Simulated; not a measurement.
# Li3Ti2: one candidate of a structure search, part 3 of 3

Where does this trial cell of Li3Ti2 go when cell and atoms are let free?

DFT PBE, scalar-relativistic, plane waves, PAW.

## Step 4: Spin check on a coarse mesh

The input, input.yaml:

```yaml
crystal:
  lattice:
    - [5.6689875711, 0.0, 0.0]
    - [-2.8344937856, 4.9094872503, 0.0]
    - [0.0, 0.0, 4.5524438854]
  atoms:
    - { symbol: Li, position: [0.5, 0.0, 0.0] }
    - { symbol: Li, position: [0.0, 0.5, 0.0] }
    - { symbol: Li, position: [0.5, 0.5, 0.0] }
    - { symbol: Ti, position: [0.0, 0.0, 0.2836700449], spin: 1.0 }
    - { symbol: Ti, position: [0.0, 0.0, 0.7163299551], spin: 1.0 }
basis:
  ecutwfc: 420
kpoints:
  mp_grid: { grid: [6, 6, 4] }
hamiltonian:
  xc: pbe
scf:
  occupations: { method: gaussian, width: 0.1 }
  lower_state_search: "off"
output:
  forces: true
  stress: true
  eigenvalues: true
  populations: true
magnetization:
  spin_polarized: true
```

Started as:

```console
$ dft run input.yaml --threads 1 --pin off --max-ram 2560MiB --backend cpu --events-out ev --progress --plain --runs-dir out
```

Standard output, shortened:

```text
[...]
SCF converged after 17 iterations
Magnetization: 0.0000 μB (16.5000 up, 16.5000 down)
Absolute magnetization: 0.0000 μB (∫|ρ↑−ρ↓|, with the PAW one-centre terms)
Spin contamination: 0.0000 ħ² per cell (⟨S²⟩ above its minimum at these occupations)
[...]
        0.000000      -0.015265       0.000000
        0.000000       0.000000      -0.135176
  P = ⅓ Tr σ = -0.0552 GPa (-0.552 kbar)
--- Band table (eV; the first three rows and the last of 42) ---
[... band rows left out ...]
[...]
--- Löwdin populations: 5 sites ---
  site symbol       q [e]    m [muB]
     0     Li      2.8411    -0.0000
     1     Li      2.8411    -0.0000
     2     Li      2.8411    -0.0000
     3     Ti     11.9986     0.0000
     4     Ti     11.9986     0.0000
  spilling = 0.014525 (of n_electrons = 33.000000)
```

Run time: 4.2 s. Hardware: 1 thread of AMD EPYC 9R45 (Zen 5), shared host; peak memory 0.47 GiB.

By site:

```csv
atom,Löwdin electrons
Li1,2.84
Li2,2.84
Li3,2.84
Ti4,12.00
Ti5,12.00
```

The Löwdin counts miss 0.48 of the 33 electrons, which the atomic orbitals do not span, so they are no charges.

The same cell is solved with trial moments on Ti. The largest site moment that stays is 0.00 μB and the cell's total 0.00 μB. The workflow keeps spin only above 0.25 μB on a site, so the next run goes without spin.

## Step 5: Full relaxation

The end of the coarse run is made exact in the group found at a tolerance of 0.06 Å and reduced to its primitive cell.

The input, input.yaml:

```yaml
crystal:
  lattice:
    - [5.6689875711, 0.0, 0.0]
    - [-2.8344937856, 4.9094872503, 0.0]
    - [0.0, 0.0, 4.5524438854]
  atoms:
    - { symbol: Li, position: [0.5, 0.0, 0.0] }
    - { symbol: Li, position: [0.0, 0.5, 0.0] }
    - { symbol: Li, position: [0.5, 0.5, 0.0] }
    - { symbol: Ti, position: [0.0, 0.0, 0.2836700449] }
    - { symbol: Ti, position: [0.0, 0.0, 0.7163299551] }
basis:
  ecutwfc: 420
kpoints:
  mp_grid: { grid: [12, 12, 8] }
hamiltonian:
  xc: pbe
scf:
  occupations: { method: gaussian, width: 0.1 }
output:
  forces: true
  stress: true
  eigenvalues: true
relax:
  adjacent_minimum: "off"
  f_tol: 0.01
  max_steps: 80
  cell: { stress_tol: 0.05 }
```

Started as:

```console
$ dft run input.yaml --threads 1 --pin off --max-ram 2560MiB --backend cpu --events-out ev --progress --plain --runs-dir out
```

Standard output:

```text
Warning: RAYON_NUM_THREADS=1 ignored (pool sized by the plan → 1); use --threads N
[... 9 set-up lines as earlier in the session ...]
Crystal: 5 atoms, lattice volume = 126.703 Å³
Basis set: ecut = 420 eV, 2451 PW (Γ), exchange–correlation on 80×80×64 points (8 copies of the dense FFT grid, shifted against one another)
Bands: 22, of which v1, the nominal top of the filled ones, is band 17 counted from 1 (16 counted from 0)
[... 1 set-up line as earlier in the session ...]
Space group: P6/mmm (ITA 191), of the structure as read, at distance tolerance 5.0e-5 Å
k-points: 95 of 1152
[... 8 set-up lines as earlier in the session ...]
SCF iter   1: F=—  HF=-5608.939668 eV  |F-HF|=—  |Δ(HF+E_count)|=         —  Δρ=2.61e-2  dr2=1.78e0  ethr=1.77e-3  ⟨swp⟩=4.7  Hψ=9219  notcnv=0
preconditioner: auto → Kerker (q_TF=auto, 2.180 Å⁻¹)  [metal: Δε(μ)=0.004 eV  Ē_g=2.218 eV  σ=0.100 eV  W_gap=0.02  n_scr=20 (ndim 8)  ℏωp=10.9 eV  f_vac=0.000  D(μ)=5.86/eV (n_scr^D=46)]
SCF iter   2: F=—  HF=-5608.789864 eV  |F-HF|=—  |Δ(HF+E_count)|=   1.50e-1  Δρ=1.25e-2  dr2=4.73e-1  ethr=1.77e-3  ⟨swp⟩=2.1  Hψ=3281  notcnv=0  defer=33
SCF iter   3: F=—  HF=-5608.733693 eV  |F-HF|=—  |Δ(HF+E_count)|=   5.62e-2  Δρ=2.88e-3  dr2=3.98e-2  ethr=1.43e-3  ⟨swp⟩=2.0  Hψ=2752  notcnv=0  defer=33
SCF iter   4: F=—  HF=-5608.728262 eV  |F-HF|=—  |Δ(HF+E_count)|=   5.43e-3  Δρ=9.14e-4  dr2=3.36e-3  ethr=1.21e-4  ⟨swp⟩=2.0  Hψ=2591  notcnv=0  defer=33
SCF iter   5: F=—  HF=-5608.727890 eV  |F-HF|=—  |Δ(HF+E_count)|=   3.72e-4  Δρ=3.38e-4  dr2=3.42e-4  ethr=1.02e-5  ⟨swp⟩=2.0  Hψ=2365  notcnv=0  defer=33
SCF iter   6: F=—  HF=-5608.727947 eV  |F-HF|=—  |Δ(HF+E_count)|=   5.66e-5  Δρ=1.20e-4  dr2=2.63e-5  ethr=1.04e-6  ⟨swp⟩=2.0  Hψ=2504  notcnv=0  defer=33
SCF iter   7: F=—  HF=-5608.727864 eV  |F-HF|=—  |Δ(HF+E_count)|=   8.25e-5  Δρ=3.19e-5  dr2=1.43e-6  ethr=7.96e-8  ⟨swp⟩=2.0  Hψ=2872  notcnv=0  defer=29
SCF iter   8: F=-5608.727865 eV  HF=-5608.727865 eV  |F-HF|=2.70e-8  |Δ(HF+E_count)|=   5.46e-7  Δρ=7.42e-6  dr2=6.86e-8  ethr=3.03e-10  ⟨swp⟩=5.2  Hψ=9392  notcnv=0
the search or the solves at the SCF's close seem to have found levels that the self-consistency loop had missed (the run counts 3). By its estimate they hold under 1e-12 electrons; where the run keeps them, the occupations were computed again with them
SCF 1 converged in 8 iterations: F = -5608.727865 eV  dr2 = 6.86e-8
relax step   1: F+E_penalty+E_count = -5608.72786470 eV  Δ(F+E_penalty+E_count) = +0.000e0 eV  max|allowed force component| = 4.206e-2 eV/Å  Δτ_max = 0.0000 Å  P = -0.228 GPa  Ω = 126.703 Å³  (8 SCF iters, dr2 threshold 1.00e-7 eV, accepted)
Crystal: 5 atoms, lattice volume = 125.612 Å³
Basis set: ecut = 420 eV, 2439 PW (Γ), exchange–correlation on 80×80×64 points (8 copies of the dense FFT grid, shifted against one another)
[... 2 set-up lines as earlier in the session ...]
iter 1 solved again at ethr=3.40e-6 eV; its pass at ethr=3.10e-3 eV (dr2=1.12e-3 eV) is discarded
SCF iter   1: F=—  HF=-5608.729501 eV  |F-HF|=—  |Δ(HF+E_count)|=         —  Δρ=6.96e-4  dr2=9.97e-4  ethr=3.40e-6  ⟨swp⟩=2.3  Hψ=10730  notcnv=0
preconditioner: auto → Kerker (q_TF=auto, 2.183 Å⁻¹)  [metal: Δε(μ)=0.010 eV  Ē_g=2.176 eV  σ=0.100 eV  W_gap=0.06  n_scr=20 (ndim 8)  ℏωp=11.0 eV  f_vac=0.000  D(μ)=4.28/eV (n_scr^D=26)]
SCF iter   2: F=—  HF=-5608.729329 eV  |F-HF|=—  |Δ(HF+E_count)|=   1.72e-4  Δρ=3.71e-4  dr2=4.17e-4  ethr=3.02e-6  ⟨swp⟩=1.0  Hψ=2090  notcnv=0
SCF iter   3: F=—  HF=-5608.729220 eV  |F-HF|=—  |Δ(HF+E_count)|=   1.09e-4  Δρ=6.57e-5  dr2=1.78e-5  ethr=1.26e-6  ⟨swp⟩=2.0  Hψ=2606  notcnv=0
SCF iter   4: F=—  HF=-5608.729128 eV  |F-HF|=—  |Δ(HF+E_count)|=   9.17e-5  Δρ=3.06e-5  dr2=3.11e-6  ethr=5.38e-8  ⟨swp⟩=2.1  Hψ=2657  notcnv=0
iter 5 did not close the SCF: its close was put off for the readings that it lacked (scf_convergence_deferred on its scf_iter line)
SCF iter   5: F=-5608.729128 eV  HF=-5608.729128 eV  |F-HF|=4.09e-9  |Δ(HF+E_count)|=   4.96e-7  Δρ=9.99e-6  dr2=3.04e-7  ethr=9.42e-9  ⟨swp⟩=1.9  Hψ=2368  notcnv=0
SCF iter   6: F=-5608.729128 eV  HF=-5608.729128 eV  |F-HF|=2.78e-9  |Δ(HF+E_count)|=   1.61e-8  Δρ=3.57e-6  dr2=2.39e-8  ethr=9.20e-10  ⟨swp⟩=2.1  Hψ=6897  notcnv=0
SCF 2 converged in 6 iterations: F = -5608.729128 eV  dr2 = 2.39e-8
relax step   2: F+E_penalty+E_count = -5608.72912795 eV  Δ(F+E_penalty+E_count) = -1.263e-3 eV  max|allowed force component| = 5.829e-2 eV/Å  Δτ_max = 0.0028 Å  P = -0.027 GPa  Ω = 125.612 Å³  energy of the carried Pulay correction = +7.605e-5 eV  (6 SCF iters, dr2 threshold 3.32e-7 eV, accepted)
Crystal: 5 atoms, lattice volume = 125.149 Å³
Basis set: ecut = 420 eV, 2427 PW (Γ), exchange–correlation on 80×80×64 points (8 copies of the dense FFT grid, shifted against one another)
iter 1 solved again at ethr=3.52e-6 eV; its pass at ethr=3.10e-3 eV (dr2=1.16e-3 eV) is discarded
SCF iter   1: F=—  HF=-5608.729767 eV  |F-HF|=—  |Δ(HF+E_count)|=         —  Δρ=8.51e-4  dr2=1.27e-3  ethr=3.52e-6  ⟨swp⟩=1.0  Hψ=9215  notcnv=0
preconditioner: auto → Kerker (q_TF=auto, 2.185 Å⁻¹)  [metal: Δε(μ)=0.009 eV  Ē_g=2.177 eV  σ=0.100 eV  W_gap=0.05  n_scr=20 (ndim 8)  ℏωp=11.0 eV  f_vac=0.000  D(μ)=4.47/eV (n_scr^D=26)]
SCF iter   2: F=—  HF=-5608.729578 eV  |F-HF|=—  |Δ(HF+E_count)|=   1.89e-4  Δρ=3.41e-4  dr2=2.29e-4  ethr=3.52e-6  ⟨swp⟩=1.1  Hψ=2095  notcnv=0
SCF iter   3: F=—  HF=-5608.729535 eV  |F-HF|=—  |Δ(HF+E_count)|=   4.25e-5  Δρ=5.18e-5  dr2=7.39e-6  ethr=6.95e-7  ⟨swp⟩=1.9  Hψ=2474  notcnv=0
SCF iter   4: F=—  HF=-5608.729441 eV  |F-HF|=—  |Δ(HF+E_count)|=   9.42e-5  Δρ=1.70e-5  dr2=1.09e-6  ethr=2.24e-8  ⟨swp⟩=2.1  Hψ=2705  notcnv=0
iter 5 did not close the SCF: its close was put off for the readings that it lacked (scf_convergence_deferred on its scf_iter line)
SCF iter   5: F=-5608.729441 eV  HF=-5608.729441 eV  |F-HF|=5.82e-8  |Δ(HF+E_count)|=   2.23e-7  Δρ=6.23e-6  dr2=1.55e-7  ethr=3.31e-9  ⟨swp⟩=2.1  Hψ=2464  notcnv=0
SCF iter   6: F=-5608.729441 eV  HF=-5608.729441 eV  |F-HF|=1.23e-9  |Δ(HF+E_count)|=   2.26e-8  Δρ=2.31e-6  dr2=1.34e-8  ethr=4.69e-10  ⟨swp⟩=2.0  Hψ=6593  notcnv=0
SCF 3 converged in 6 iterations: F = -5608.729441 eV  dr2 = 1.34e-8
relax step   3: F+E_penalty+E_count = -5608.72944105 eV  Δ(F+E_penalty+E_count) = -3.131e-4 eV  max|allowed force component| = 3.738e-2 eV/Å  Δτ_max = 0.0030 Å  P = +0.029 GPa  Ω = 125.149 Å³  energy of the carried Pulay correction = +1.085e-4 eV  (6 SCF iters, dr2 threshold 2.12e-7 eV, accepted)
Crystal: 5 atoms, lattice volume = 125.132 Å³
iter 1 solved again at ethr=7.11e-6 eV; its pass at ethr=3.10e-3 eV (dr2=2.35e-3 eV) is discarded
SCF iter   1: F=—  HF=-5608.729989 eV  |F-HF|=—  |Δ(HF+E_count)|=         —  Δρ=1.07e-3  dr2=2.36e-3  ethr=7.11e-6  ⟨swp⟩=1.0  Hψ=9161  notcnv=0
preconditioner: auto → Kerker (q_TF=auto, 2.185 Å⁻¹)  [metal: Δε(μ)=0.011 eV  Ē_g=2.173 eV  σ=0.100 eV  W_gap=0.06  n_scr=20 (ndim 8)  ℏωp=11.0 eV  f_vac=0.000  D(μ)=4.65/eV (n_scr^D=32)]
SCF iter   2: F=—  HF=-5608.729705 eV  |F-HF|=—  |Δ(HF+E_count)|=   2.85e-4  Δρ=4.03e-4  dr2=3.74e-4  ethr=7.11e-6  ⟨swp⟩=1.0  Hψ=2092  notcnv=0
SCF iter   3: F=—  HF=-5608.729659 eV  |F-HF|=—  |Δ(HF+E_count)|=   4.63e-5  Δρ=4.92e-5  dr2=3.23e-6  ethr=1.13e-6  ⟨swp⟩=1.9  Hψ=2365  notcnv=0
SCF iter   4: F=—  HF=-5608.729565 eV  |F-HF|=—  |Δ(HF+E_count)|=   9.36e-5  Δρ=1.45e-5  dr2=5.10e-7  ethr=9.77e-9  ⟨swp⟩=2.1  Hψ=3195  notcnv=0
iter 5 did not close the SCF: its close was put off for the readings that it lacked (scf_convergence_deferred on its scf_iter line)
SCF iter   5: F=-5608.729565 eV  HF=-5608.729565 eV  |F-HF|=1.04e-8  |Δ(HF+E_count)|=   2.11e-9  Δρ=3.80e-6  dr2=4.13e-8  ethr=1.55e-9  ⟨swp⟩=2.0  Hψ=2473  notcnv=0
SCF iter   6: F=-5608.729565 eV  HF=-5608.729565 eV  |F-HF|=4.97e-10  |Δ(HF+E_count)|=  9.64e-11  Δρ=1.47e-6  dr2=6.02e-9  ethr=1.25e-10  ⟨swp⟩=2.1  Hψ=6607  notcnv=0
SCF 4 converged in 6 iterations: F = -5608.729565 eV  dr2 = 6.02e-9
relax step   4: F+E_penalty+E_count = -5608.72956502 eV  Δ(F+E_penalty+E_count) = -1.240e-4 eV  max|allowed force component| = 6.116e-3 eV/Å  Δτ_max = 0.0031 Å  P = +0.006 GPa  Ω = 125.132 Å³  energy of the carried Pulay correction = +1.098e-4 eV  (6 SCF iters, dr2 threshold 8.73e-8 eV, accepted)
Initial wavefunctions: pseudopotential atomic-orbital guess (no wavefunctions were taken with the density)
iter 1 solved again at ethr=9.88e-8 eV; its pass at ethr=3.10e-3 eV (dr2=3.26e-5 eV) is discarded
SCF iter   1: F=—  HF=-5608.729545 eV  |F-HF|=—  |Δ(HF+E_count)|=         —  Δρ=8.98e-6  dr2=2.75e-8  ethr=9.88e-8  ⟨swp⟩=3.0  Hψ=14401  notcnv=0
preconditioner: auto → Kerker (q_TF=auto, 2.185 Å⁻¹)  [metal: Δε(μ)=0.006 eV  Ē_g=2.171 eV  σ=0.100 eV  W_gap=0.03  n_scr=20 (ndim 8)  ℏωp=11.0 eV  f_vac=0.000  D(μ)=4.56/eV (n_scr^D=26)]
SCF iter   2: F=—  HF=-5608.729454 eV  |F-HF|=—  |Δ(HF+E_count)|=   9.11e-5  Δρ=4.84e-6  dr2=8.64e-9  ethr=8.34e-11  ⟨swp⟩=3.0  Hψ=4116  notcnv=0
SCF iter   3: F=—  HF=-5608.729454 eV  |F-HF|=—  |Δ(HF+E_count)|=   4.91e-9  Δρ=1.90e-6  dr2=3.07e-9  ethr=2.62e-11  ⟨swp⟩=2.0  Hψ=3662  notcnv=0
SCF iter   4: F=—  HF=-5608.729454 eV  |F-HF|=—  |Δ(HF+E_count)|=  9.90e-10  Δρ=3.84e-7  dr2=5.30e-10  ethr=9.30e-12  ⟨swp⟩=2.0  Hψ=2309  notcnv=0
SCF iter   5: F=—  HF=-5608.729454 eV  |F-HF|=—  |Δ(HF+E_count)|=  2.82e-11  Δρ=2.16e-7  dr2=1.53e-10  ethr=1.61e-12  ⟨swp⟩=1.0  Hψ=2090  notcnv=0
SCF iter   6: F=-5608.729454 eV  HF=-5608.729454 eV  |F-HF|=8.19e-12  |Δ(HF+E_count)|=    0.00e0  Δρ=8.43e-8  dr2=1.13e-11  ethr=1.00e-12  ⟨swp⟩=4.0  Hψ=6170  notcnv=0
SCF 5 converged in 6 iterations: F = -5608.729454 eV  dr2 = 1.13e-11
relax step   5: F+E_penalty+E_count = -5608.72945366 eV  Δ(F+E_penalty+E_count) = +1.114e-4 eV  max|allowed force component| = 6.276e-3 eV/Å  Δτ_max = 0.0000 Å  P = +0.007 GPa  Ω = 125.132 Å³  stress off target by 8.49e-3 GPa  SCF on the basis re-selected at this cell (its energy is not comparable with the rows above)  (6 SCF iters)
basis re-selected at this cell: Δ(F+E_penalty+E_count) = +1.114e-4 eV, ΔP = +0.001 GPa vs the last step (what re-selecting the basis moved, of the pressure what is left beyond the Pulay correction that the steps carried, after the strain that the cell walked since its last selection, with what the two solves' SCF thresholds leave and, on support functions, any second-order correction that the steps lacked; it is no measure of the basis error at this ecutwfc). This SCF's stress stands 8.49e-3 GPa from its target on what of the cell is left free (relax.cell.stress_tol is 5.00e-2 GPa) and its largest allowed force component is 6.28e-3 eV/Å (relax.f_tol is 1.00e-2 eV/Å): within both
SCF converged after 6 iterations
Free energy (F): -5608.729454 eV
Harris-Foulkes:  -5608.729454 eV  (|F-HF|=8.19e-12)
Internal energy: -5608.706646 eV  (E = F + TS)
E sigma→0 (E₀):  -5608.718050 eV
Entropy (-TS):   -0.022807 eV (-4.561 meV/atom)
Fermi energy:    3.171578 eV
--- Per-component energies (eV) ---
  E_band       = -800.373703
  E_kinetic    = 614.445918
  E_local      = -3789.267733  (includes V_loc(G=0)·N_el)
  E_nonlocal   = -74.942876
  E_hartree    = 1558.416832
  E_xc         = -222.391314
  E_vxc        = -279.093490  (∫ρ·V_xc dr)
  E_paw        = -2163.736758  (= ΣΔE_a)
  E_vpaw       = -388.349734  (= ΣTr[D̂ρ^β])
  E_aug_tail   = 0.000336  (compensation charges beyond the density's cutoff)
  E_ewald      = -1531.231050
  E_smearing   = -0.022807  (= −TS)
  E_closure    = 0.000000  (closes the sum)
  Σ components = -5608.729454   (vs F -5608.729454, Δ=0.00e0)
--- Forces (eV/Å), atoms counted from 1 ---
  atom   1  Li     0.00000000     0.00000000     0.00000000
  atom   2  Li     0.00000000     0.00000000    -0.00000000
  atom   3  Li    -0.00000000    -0.00000000    -0.00000000
  atom   4  Ti     0.00000000    -0.00000000    -0.00627607
  atom   5  Ti    -0.00000000     0.00000000     0.00627607
  max |Σ_I F_I| component: 4.21e-30 eV/Å
--- Stress (GPa, compression-positive) ---
        0.008491      -0.000000       0.000000
       -0.000000       0.008491       0.000000
        0.000000       0.000000       0.002537
  P = ⅓ Tr σ = 0.0065 GPa (0.065 kbar)
--- Band table (eV; the first three rows and the last of 95) ---
  k-point 0: bands = ["-53.5323", "-52.5794", "-43.1525", "-43.1307", "-43.1307", "-30.8835", "-29.8267", "-29.8267", "-29.2343", "-29.2343", "-27.2060", "-0.3909", "1.8784", "1.8784", "2.0505", "3.1057", "3.1057", "4.1881", "4.1881", "4.3950", "4.9792", "5.3356"]
  k-point 1: bands = ["-53.5228", "-52.5909", "-43.1525", "-43.1307", "-43.1307", "-30.8233", "-29.8186", "-29.8186", "-29.2432", "-29.2432", "-27.2840", "-0.2760", "1.9823", "1.9823", "2.2282", "3.1624", "3.1624", "4.1619", "4.1619", "4.4463", "4.4597", "5.2446"]
  k-point 2: bands = ["-53.4987", "-52.6198", "-43.1525", "-43.1307", "-43.1307", "-30.6667", "-29.7981", "-29.7981", "-29.2659", "-29.2659", "-27.4835", "0.0542", "2.2796", "2.2796", "2.5216", "3.3223", "3.3223", "3.7765", "4.0413", "4.0413", "4.6317", "5.0026"]
  k-point 94: bands = ["-53.4618", "-52.6635", "-43.1416", "-43.1416", "-43.1307", "-30.4068", "-29.7658", "-29.7658", "-29.3011", "-29.3011", "-27.8031", "2.1025", "2.6371", "2.6371", "2.6635", "2.6635", "2.9092", "3.7337", "3.7337", "4.3248", "4.3248", "5.0427"]
--- Relaxed structure (4 steps of the walk, 4 accepted, 1 SCFs on fresh bases) ---
  F+E_penalty+E_count = -5608.72945366 eV   max|allowed force component| = 6.276e-3 eV/Å   (the final SCF, on the basis selected at the relaxed cell)
  cell:  # Å, volume = 125.1315 Å³
    - [5.648362385398636, 2.8762521483041887e-11, 0.0]
    - [-2.8241811927242266, 4.891625315521307, 0.0]
    - [0.0, 0.0, 4.528881249464796]
  atoms:
    - { symbol: Li, position: [0.49999999999999994, 0.0, 0.0] }
    - { symbol: Li, position: [0.0, 0.49999999999999994, 0.0] }
    - { symbol: Li, position: [0.5, 0.49999999999999994, 0.0] }
    - { symbol: Ti, position: [-7.248380126971008e-36, 1.6999120275145423e-35, 0.28171308105148646] }
    - { symbol: Ti, position: [-1.0036515955160427e-35, -1.4056964842814453e-35, 0.7182869189485137] }
```

It took 21 s on 1 thread of AMD EPYC 9R45 (Zen 5), shared host; peak memory 0.57 GiB.

The steps of the relaxation:

```csv
step,energy from step 1 (eV/cell),largest force component (eV/Å),pressure (GPa),volume (Å³)
1,0.0000,0.0421,-0.23,126.70
2,-0.0013,0.0583,-0.03,125.61
3,-0.0016,0.0374,0.03,125.15
4,-0.0017,0.0061,0.01,125.13
5,-0.0016,0.0063,0.01,125.13
```

Step 1 is the start. Step 5 repeats the geometry before it on a plane-wave basis chosen anew for that cell, so its energy need not be comparable with the rows above.

|  | before | after | change |
| --- | --- | --- | --- |
| a (Å) | 5.669 | 5.648 | -0.4 % |
| b (Å) | 5.669 | 5.648 | -0.4 % |
| c (Å) | 4.552 | 4.529 | -0.5 % |
| volume (Å³/atom) | 25.34 | 25.03 | -1.2 % |
| shortest distance (Å) | 1.970 | 1.977 | +0.4 % |
| space group (0.01 Å) | P6/mmm | P6/mmm | same |

The run keeps the 24 symmetry operations of the start, so it could not have lowered the symmetry.

## Step 6: Changing settings: xc_grid 1, n_extra_bands 1

The input, input.yaml:

```yaml
crystal:
  lattice:
    - [5.6483623854, 0.0, 0.0]
    - [-2.8241811927, 4.8916253155, 0.0]
    - [0.0, 0.0, 4.5288812495]
  atoms:
    - { symbol: Li, position: [0.5, 0.0, 0.0] }
    - { symbol: Li, position: [0.0, 0.5, 0.0] }
    - { symbol: Li, position: [0.5, 0.5, 0.0] }
    - { symbol: Ti, position: [0.0, 0.0, 0.2817130811] }
    - { symbol: Ti, position: [0.0, 0.0, 0.7182869189] }
basis:
  ecutwfc: 420
  xc_grid: 1
kpoints:
  mp_grid: { grid: [12, 12, 8] }
hamiltonian:
  xc: pbe
scf:
  occupations: { method: gaussian, width: 0.1 }
  n_extra_bands: 1
output:
  forces: true
  eigenvalues: true
  stress: true
```

Started as:

```console
$ dft run input.yaml --threads 1 --pin off --max-ram 2560MiB --backend cpu --events-out ev --progress --plain --runs-dir out
```

Standard output, shortened:

```text
Warning: RAYON_NUM_THREADS=1 ignored (pool sized by the plan → 1); use --threads N
scf.n_extra_bands = 1 over 17 filled bands (N_el = 33.0): the run solves 18 bands
[...]
[... 4 set-up lines as earlier in the session ...]
[...]
Crystal: 5 atoms, lattice volume = 125.132 Å³
[...]
  atom   5  Ti     0.00000000     0.00000000     0.00618001
[...]
--- Stress (GPa, compression-positive) ---
        0.008140       0.000000       0.000000
        0.000000       0.008140       0.000000
        0.000000       0.000000       0.003572
  P = ⅓ Tr σ = 0.0066 GPa (0.066 kbar)
--- Band table (eV; the first three rows and the last of 95) ---
  k-point 0: bands = ["-53.5323", "-52.5794", "-43.1526", "-43.1308", "-43.1308", "-30.8835", "-29.8267", "-29.8267", "-29.2343", "-29.2343", "-27.2061", "-0.3908", "1.8784", "1.8784", "2.0507", "3.1057", "3.1057", "4.1881"]
[...]
```

Run time: 4.8 s. Hardware: 1 thread of AMD EPYC 9R45 (Zen 5), shared host; peak memory 0.51 GiB.

```csv
run,ending,energy change,pressure (GPa),gap (eV),force (eV/Å),cycles,time
step 5,converged,0,0.0,0.00,0.01,-,21 s
variant,converged,0.0 meV/atom,0.0,0.00,0.01,9,4.8 s
```

Changing the numerical grids and band count hardly moves the energy: 0.0 meV/atom.

## Step 7: Results

What follows sums up all 3 parts. Changes of volume or cell count from the first structure of part 1.

```
                              quantity                                                                       value
symmetry at the end (tolerance 0.05 Å)                                                space group P6/mmm (No. 191)
                     conventional cell  a = 5.648 Å, b = 5.648 Å, c = 4.529 Å, α = 90.00°, β = 90.00°, γ = 120.00°
                                volume                                                               25.03 Å³/atom
              energy over the elements                                                               +0.93 eV/atom
                       gap on the mesh                                                                none (metal)
```

The space group P6/mmm (No. 191) is kept, and the volume per atom grows by 99.7 % from the first guess. With a positive formation energy it can't be a ground state. No finished test with a distortion of lower symmetry is shown, so the end may be a saddle point. Other magnetic orders were not searched.
